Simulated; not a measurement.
**CH5FGeOS: vertical energies of changing the electron count**

What does it cost to change the electron count of CH5FGeOS? Aim: vertical energies of changing the electron count, for CH5FGeOS, run from a script.

Computed with an electronic-structure code, driven from Python. Level of theory: CAM-B3LYP/def2-SVPD.

**1. The system**

Bond lengths: O1–Ge2 1.783 Å, Ge2–S3 2.208 Å, Ge2–C4 1.895 Å, C4–F5 1.394 Å, O1–H6 1.060 Å, Ge2–H7 1.575 Å, S3–H8 1.428 Å, C4–H9 1.157 Å, C4–H10 1.057 Å. Angles: O1–Ge2–S3 107.8°, O1–Ge2–C4 113.2°, O1–Ge2–H7 109.4°, S3–Ge2–C4 108.5°, S3–Ge2–H7 109.5°, C4–Ge2–H7 108.5°, Ge2–O1–H6 102.0°, Ge2–S3–H8 92.6°, Ge2–C4–F5 111.6°, Ge2–C4–H9 108.1°, Ge2–C4–H10 113.9°, F5–C4–H9 103.5°, F5–C4–H10 109.3°, H9–C4–H10 110.0°.

Input file ch5fgeos.xyz:

```xyz
10

O    -0.19170   -0.20790    2.11690
Ge    0.47580   -0.06850    0.46950
S     1.36080   -2.01870   -0.06680
C    -0.83050    0.37530   -0.82940
F    -1.46520    1.57910   -0.52830
H    -0.55370    0.77300    2.29260
H     1.59550    1.03910    0.45100
H     1.83160   -1.53360   -1.32470
H    -1.68390   -0.40370   -0.76140
H    -0.45560    0.41460   -1.81640
```

**2. The script**

Input file run_ip.py:

```python
"""Removing and adding an electron on CH5FGeOS at fixed geometry."""

import dft as az


def single_point(molecule, charge=0, unpaired=0):
    calc = (
        molecule.calculation()
        .basis(gaussian="def2-SVPD")
        .functional("cam_b3lyp")
    )
    if charge:
        calc = calc.charge(charge)
    if unpaired:
        calc = calc.spin("collinear", total=unpaired)
    report = calc.run().report
    if report["published_state_doubts"]:
        print("  doubts:", report["published_state_doubts"])
    return report["free_energy_ev"]


def main() -> None:
    molecule = az.Crystal.molecule_from_extxyz("ch5fgeos.xyz")

    # total-energy differences at one geometry
    parent = single_point(molecule, 0, 0)
    cation = single_point(molecule, 1, 1)
    print(f"E(N)   = {parent:.5f} eV")
    print(f"E(N-1) = {cation:.5f} eV  (1 unpaired)")
    print(f"vertical ionisation energy {cation - parent:.3f} eV")
    anion = single_point(molecule, -1, 1)
    print(f"E(N+1) = {anion:.5f} eV  (1 unpaired)")
    print(f"vertical electron affinity {parent - anion:.3f} eV" + ("" if anion < parent else " (unbound in this basis)"))
    print(f"fundamental gap IP - EA = {cation + anion - 2 * parent:.3f} eV")


if __name__ == "__main__":
    main()
```

**3. The run**

Launch:

```sh
> python run_ip.py
```

What it wrote:

```text
E(N)   = -73223.82199 eV
E(N-1) = -73213.93835 eV  (1 unpaired)
vertical ionisation energy 9.884 eV
E(N+1) = -73222.95945 eV  (1 unpaired)
vertical electron affinity -0.863 eV (unbound in this basis)
fundamental gap IP - EA = 10.746 eV
```

Wall time 68 s (1 thread of Intel Xeon 6975P-C (Granite Rapids), shared host); peak memory 1.4 GiB.

**4. What each run gave**

One row for each of the 3 runs:

```csv
run,system,unpaired or total moment,energy (eV),<S²>,SCF cycles,CPU time (s)
1,CH5FGeOS,not set,-73223.8220,0.00,17,5.6
2,"CH5FGeOS, charge +1",1,-73213.9383,0.76,35,20
3,"CH5FGeOS, charge -1",1,-73222.9594,0.75,56,43
```

Totals carry meaning only in balanced differences at one level of theory.

**5. Results**

| quantity | value |
| --- | --- |
| vertical ionisation energy | 9.884 eV |
| vertical electron affinity | -0.863 eV |
| runs compared | 3 |

In words: The ionisation energy is a difference of two total energies at the neutral geometry. The added electron isn't bound in this basis, so the negative affinity reflects the basis as much as the molecule. At this unrelaxed geometry removing an electron costs 9.88 eV and an added one is unbound in this basis (by 0.86 eV). Notes:
- The geometry is a force-field or estimated start, not a minimum of this method, and the basis set is short of its limit. All parts are taken at fixed geometry, without zero-point energy. At an unrelaxed start these energies can be a whole eV from those at the minimum, and a small affinity can change sign.
- A negative electron affinity means that the anion is unbound here; its size hangs on the basis and tends to about zero as the basis grows, and so does its part in any gap built on it.
